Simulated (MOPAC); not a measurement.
# C6H15InO (InMe2(OtBu)): PM7 (COSMO dmf)

What is the vertical singlet–triplet gap of C6H15InO (InMe2(OtBu)) at PM7 (COSMO dmf)? 

The calculation is run with MOPAC 23.2.5.

4 further runs of the same task are left out: 4 set aside as unsound or not needed.

### 1 The structure to begin with

C6H15InO: 23 atoms, total charge 0, spin state singlet. SMILES: `[CH3][In]([CH3])[O]C(C)(C)C`. The shape comes from GFN2-xTB, which is rough for such elements, and wasn't checked as a minimum. This is one conformer, not always the lowest.

Some bond lengths: In1–C2 2.245 Å, In1–C6 2.248 Å, In1–O10 2.003 Å, O10–C11 1.391 Å, C11–C12 1.535 Å, C11–C13 1.537 Å, C11–C14 1.534 Å, C2–H3 1.087 Å, C2–H4 1.088 Å, C2–H5 1.088 Å, C6–H7 1.087 Å, C6–H8 1.087 Å, C6–H9 1.086 Å, C12–H15 1.088 Å, C12–H16 1.094 Å, C12–H17 1.088 Å. Some angles: C2–In1–C6 135.8°, C2–In1–O10 110.2°, C6–In1–O10 112.6°, In1–O10–C11 127.8°, O10–C11–C12 110.5°, O10–C11–C13 107.6°, O10–C11–C14 110.9°, C12–C11–C13 109.3°, C12–C11–C14 109.2°, C13–C11–C14 109.3°.

### 2 Energy and one-electron properties at PM7 (COSMO dmf)

Input file mol.xyz:

```xyz
23
C6H15InO
In     0.815580     1.326830     0.838060
C      3.024320     1.005230     1.079960
H      3.410300     1.649060     1.865540
H      3.533160     1.223290     0.143760
H      3.165030    -0.040470     1.343490
C     -0.594440     3.064330     1.054780
H     -1.538420     2.671810     1.423790
H     -0.745770     3.540540     0.089540
H     -0.184100     3.783500     1.757880
O     -0.136770    -0.433620     0.764500
C     -0.626750    -1.091790    -0.359170
C      0.522330    -1.471870    -1.302880
C     -1.333570    -2.369420     0.121680
C     -1.629890    -0.210340    -1.115070
H      0.160710    -2.049430    -2.150500
H      1.002700    -0.558260    -1.666660
H      1.259800    -2.055880    -0.755780
H     -0.626660    -2.988720     0.667440
H     -1.731350    -2.930700    -0.719680
H     -2.144800    -2.102110     0.793730
H     -1.111990     0.675860    -1.495010
H     -2.413730     0.111690    -0.431760
H     -2.075680    -0.749530    -1.947640
```

Input file c6h15ino.mop:

```
SHIFT=-20 1SCF PL ENPART ITRY=100 EPS=37.2 PM7 AUX(PRECISION=6) THREADS=1
C6H15InO

In   0.000000  1    0.000000  1    0.000000  1     0   0   0
C    2.245100  1    0.000000  1    0.000000  1     1   0   0
H    1.086570  1  110.029044  1    0.000000  1     2   1   0
H    1.087630  1  109.803922  1  239.142852  1     2   1   3
H    1.087537  1  106.925755  1  119.918056  1     2   1   3
C    2.248117  1  135.837423  1   32.744494  1     1   2   3
H    1.086894  1  107.358313  1  213.872352  1     6   1   2
H    1.086906  1  109.897297  1   94.489185  1     6   1   2
H    1.086248  1  109.703874  1  333.779322  1     6   1   2
O    2.002889  1  110.232982  1  227.300498  1     1   2   3
C    1.391367  1  127.798532  1  258.031526  1    10   1   2
C    1.534742  1  110.491988  1   63.496404  1    11  10   1
C    1.537254  1  107.604901  1  182.774538  1    11  10   1
C    1.534480  1  110.874499  1  302.284635  1    11  10   1
H    1.087568  1  111.210873  1  175.935894  1    12  11  10
H    1.094429  1  109.043140  1  296.510638  1    12  11  10
H    1.088232  1  109.338842  1   55.018437  1    12  11  10
H    1.086788  1  109.366388  1  301.165206  1    13  11  10
H    1.086808  1  110.815486  1  180.452794  1    13  11  10
H    1.086830  1  109.402641  1   59.717355  1    13  11  10
H    1.094498  1  109.073067  1   64.099204  1    14  11  10
H    1.088587  1  109.356142  1  305.458431  1    14  11  10
H    1.087487  1  111.119292  1  184.594893  1    14  11  10
```

Command:

```bash
obabel mol.xyz -omopin -xk "SHIFT=-20 1SCF PL ENPART ITRY=100 EPS=37.2 PM7 AUX(PRECISION=6) THREADS=1" -O c6h15ino.mop
mopac c6h15ino.mop
```

c6h15ino.out:

```text
MOPAC v23.2.5
PM7 CALCULATION RESULTS
[...]
           Empirical Formula: C6 H15 O In  =    23 atoms
      MOLECULAR POINT GROUP   :   C1
[...]
     SCF FIELD WAS ACHIEVED
[...]
          FINAL HEAT OF FORMATION =        -36.19343 KCAL/MOL =    -151.43330 KJ/MOL
          VAN DER WAALS AREA      =        198.94 SQUARE ANGSTROMS
          DIELECTRIC ENERGY       =         -0.42003 EV
          COSMO AREA              =        198.94 SQUARE ANGSTROMS
          COSMO VOLUME            =        207.22 CUBIC ANGSTROMS
          IONIZATION POTENTIAL    =          9.908593 EV
          HOMO LUMO ENERGIES (EV) =         -9.909  0.797
          NO. OF FILLED LEVELS    =         24
          MOLECULAR WEIGHT        =        218.0039         POINT GROUP:  C1
[...]
                             CARTESIAN COORDINATES
   1   In        0.000000000     0.000000000     0.000000000
   2    C        2.245100000     0.000000000     0.000000000
   3    H        2.617246359     1.020853296     0.000000000
   4    H        2.613591572    -0.524852438    -0.878454835
   5    H        2.561717106    -0.518924791     0.901780126
   6    C       -1.612722276     1.317363563    -0.847177756
   7    H       -2.445428316     1.300418646    -0.148856850
   8    H       -1.933816745     0.934751019    -1.812512224
   9    H       -1.236289424     2.329908841    -0.961129881
  10    O       -0.692675887    -1.274452736     1.381135288
  11    C       -1.201511396    -2.554013538     1.181854813
  12    C       -0.118277490    -3.480362432     0.612719469
  13    C       -1.662060215    -3.089112434     2.547400059
[...]
              NET ATOMIC CHARGES AND DIPOLE CONTRIBUTIONS
  ATOM NO.   TYPE          CHARGE      No. of ELECS.   s-Pop       p-Pop
    1         In           0.862275        2.1377     0.58777     1.54996
    2          C          -0.592062        4.5921     1.06699     3.52507
    3          H           0.149357        0.8506     0.85064
    4          H           0.148530        0.8515     0.85147
    5          H           0.145960        0.8540     0.85404
    6          C          -0.589543        4.5895     1.06701     3.52253
    7          H           0.146302        0.8537     0.85370
    8          H           0.148077        0.8519     0.85192
    9          H           0.148781        0.8512     0.85122
   10          O          -0.862583        6.8626     1.80492     5.05766
   11          C           0.466413        3.5336     1.05367     2.47992
   12          C          -0.526536        4.5265     1.06610     3.46044
[...]
 DIPOLE           X         Y         Z       TOTAL
 POINT-CHG.     0.761     0.834    -3.635     3.806
 HYBRID        -0.428    -0.913     0.658     1.204
 SUM            0.333    -0.079    -2.977     2.997
[...]
 * JOB ENDED NORMALLY *
[...]
```

It took 0.08 s on 1 thread of Arm Neoverse N1, shared host.

Atomic charges (e):

| atom | program's own |
| --- | --- |
| In1 | +0.862 |
| C2 | -0.592 |
| H3 | +0.149 |
| H4 | +0.149 |
| H5 | +0.146 |
| C6 | -0.590 |
| H7 | +0.146 |
| H8 | +0.148 |
| H9 | +0.149 |
| O10 | -0.863 |
| C11 | +0.466 |
| C12 | -0.527 |
| C13 | -0.504 |
| C14 | -0.527 |
| H15 | +0.156 |
| H16 | +0.152 |
| H17 | +0.155 |
| H18 | +0.153 |
| H19 | +0.154 |
| H20 | +0.152 |
| H21 | +0.152 |
| H22 | +0.155 |
| H23 | +0.157 |

### 3 The triplet at the same level

mol.xyz: that of step 2 with these lines changed.

```diff
@@ -1,3 +1,3 @@
 23
-C6H15InO
+job C6H15InO
 In     0.815580     1.326830     0.838060
```

Input file job.mop:

```
SHIFT=-20 1SCF UHF EPS=37.2 ITRY=100 ENPART TRIPLET PL PM7 AUX(PRECISION=6) THREADS=1
job C6H15InO

In   0.000000  1    0.000000  1    0.000000  1     0   0   0
C    2.245100  1    0.000000  1    0.000000  1     1   0   0
H    1.086570  1  110.029044  1    0.000000  1     2   1   0
H    1.087630  1  109.803922  1  239.142852  1     2   1   3
H    1.087537  1  106.925755  1  119.918056  1     2   1   3
C    2.248117  1  135.837423  1   32.744494  1     1   2   3
H    1.086894  1  107.358313  1  213.872352  1     6   1   2
H    1.086906  1  109.897297  1   94.489185  1     6   1   2
H    1.086248  1  109.703874  1  333.779322  1     6   1   2
O    2.002889  1  110.232982  1  227.300498  1     1   2   3
C    1.391367  1  127.798532  1  258.031526  1    10   1   2
C    1.534742  1  110.491988  1   63.496404  1    11  10   1
C    1.537254  1  107.604901  1  182.774538  1    11  10   1
C    1.534480  1  110.874499  1  302.284635  1    11  10   1
H    1.087568  1  111.210873  1  175.935894  1    12  11  10
H    1.094429  1  109.043140  1  296.510638  1    12  11  10
H    1.088232  1  109.338842  1   55.018437  1    12  11  10
H    1.086788  1  109.366388  1  301.165206  1    13  11  10
H    1.086808  1  110.815486  1  180.452794  1    13  11  10
H    1.086830  1  109.402641  1   59.717355  1    13  11  10
H    1.094498  1  109.073067  1   64.099204  1    14  11  10
H    1.088587  1  109.356142  1  305.458431  1    14  11  10
H    1.087487  1  111.119292  1  184.594893  1    14  11  10
```

Command:

```bash
obabel mol.xyz -omopin -xk "SHIFT=-20 1SCF UHF EPS=37.2 ITRY=100 ENPART TRIPLET PL PM7 AUX(PRECISION=6) THREADS=1" -O job.mop
mopac job.mop
```

job.out, shortened:

```text
MOPAC v23.2.5
PM7 CALCULATION RESULTS
[...]
           Empirical Formula: C6 H15 O In  =    23 atoms
      MOLECULAR POINT GROUP   :   C1
[...]
     SCF FIELD WAS ACHIEVED
[...]
          FINAL HEAT OF FORMATION =         12.32768 KCAL/MOL =      51.57902 KJ/MOL
          VAN DER WAALS AREA      =        198.94 SQUARE ANGSTROMS
          DIELECTRIC ENERGY       =         -0.78208 EV
          COSMO AREA              =        198.94 SQUARE ANGSTROMS
          COSMO VOLUME            =        207.22 CUBIC ANGSTROMS
          IONIZATION POTENTIAL    =          9.176674 EV
          ALPHA SOMO LUMO (EV)    =         -9.177  1.648
          BETA  SOMO LUMO (EV)    =         -9.296 -2.809
          NO. OF ALPHA ELECTRONS  =         25
          NO. OF BETA  ELECTRONS  =         23
          MOLECULAR WEIGHT        =        218.0039         POINT GROUP:  C1
[...]
                             CARTESIAN COORDINATES
   1   In        0.000000000     0.000000000     0.000000000
   2    C        2.245100000     0.000000000     0.000000000
[...]
              NET ATOMIC CHARGES AND DIPOLE CONTRIBUTIONS
  ATOM NO.   TYPE          CHARGE      No. of ELECS.   s-Pop       p-Pop
    1         In           0.701894        2.2981     0.27787     2.02024
    2          C          -0.692306        4.6923     1.07028     3.62203
    3          H           0.134125        0.8659     0.86588
    4          H           0.135611        0.8644     0.86439
    5          H           0.138366        0.8616     0.86163
    6          C          -0.361324        4.3613     1.14256     3.21877
    7          H           0.182539        0.8175     0.81746
    8          H           0.184220        0.8158     0.81578
    9          H           0.190807        0.8092     0.80919
   10          O          -0.878830        6.8788     1.81137     5.06746
   11          C           0.476121        3.5239     1.05097     2.47291
   12          C          -0.519895        4.5199     1.06493     3.45497
[...]
 DIPOLE           X         Y         Z       TOTAL
 POINT-CHG.    -3.158     3.732    -5.410     7.292
 HYBRID        -0.691     1.061     0.350     1.314
 SUM           -3.849     4.793    -5.060     7.962
[...]
                    (S**2)  =    2.007584
[...]
 * JOB ENDED NORMALLY *
[...]
```

Wall time 0.1 s (1 thread of Arm Neoverse N1, shared host).

Atomic charges (e):

| atom | program's own |
| --- | --- |
| In1 | +0.702 |
| C2 | -0.692 |
| H3 | +0.134 |
| H4 | +0.136 |
| H5 | +0.138 |
| C6 | -0.361 |
| H7 | +0.183 |
| H8 | +0.184 |
| H9 | +0.191 |
| O10 | -0.879 |
| C11 | +0.476 |
| C12 | -0.520 |
| C13 | -0.510 |
| C14 | -0.528 |
| H15 | +0.146 |
| H16 | +0.153 |
| H17 | +0.152 |
| H18 | +0.151 |
| H19 | +0.148 |
| H20 | +0.148 |
| H21 | +0.150 |
| H22 | +0.150 |
| H23 | +0.149 |

### 4 Summary of results

At PM7 (COSMO dmf):

| quantity | value |
| --- | --- |
| singlet: dipole moment | 3.00 D |
| singlet: HOMO energy | -9.91 eV |
| singlet: LUMO energy | 0.80 eV |
| singlet: HOMO–LUMO gap | 10.71 eV |
| singlet: heat of formation | -36.2 kcal/mol |
| triplet: dipole moment | 7.96 D |
| triplet: HOMO energy (over α and β) | -9.18 eV |
| triplet: LUMO energy (over α and β) | -2.81 eV |
| triplet: heat of formation | 12.3 kcal/mol |
| triplet: ⟨S²⟩ | 2.008 |
| vertical energy of the triplet above the singlet | 2.104 eV |

**Reading.** At this shape the triplet lies 2.10 eV (49 kcal/mol) above the singlet.
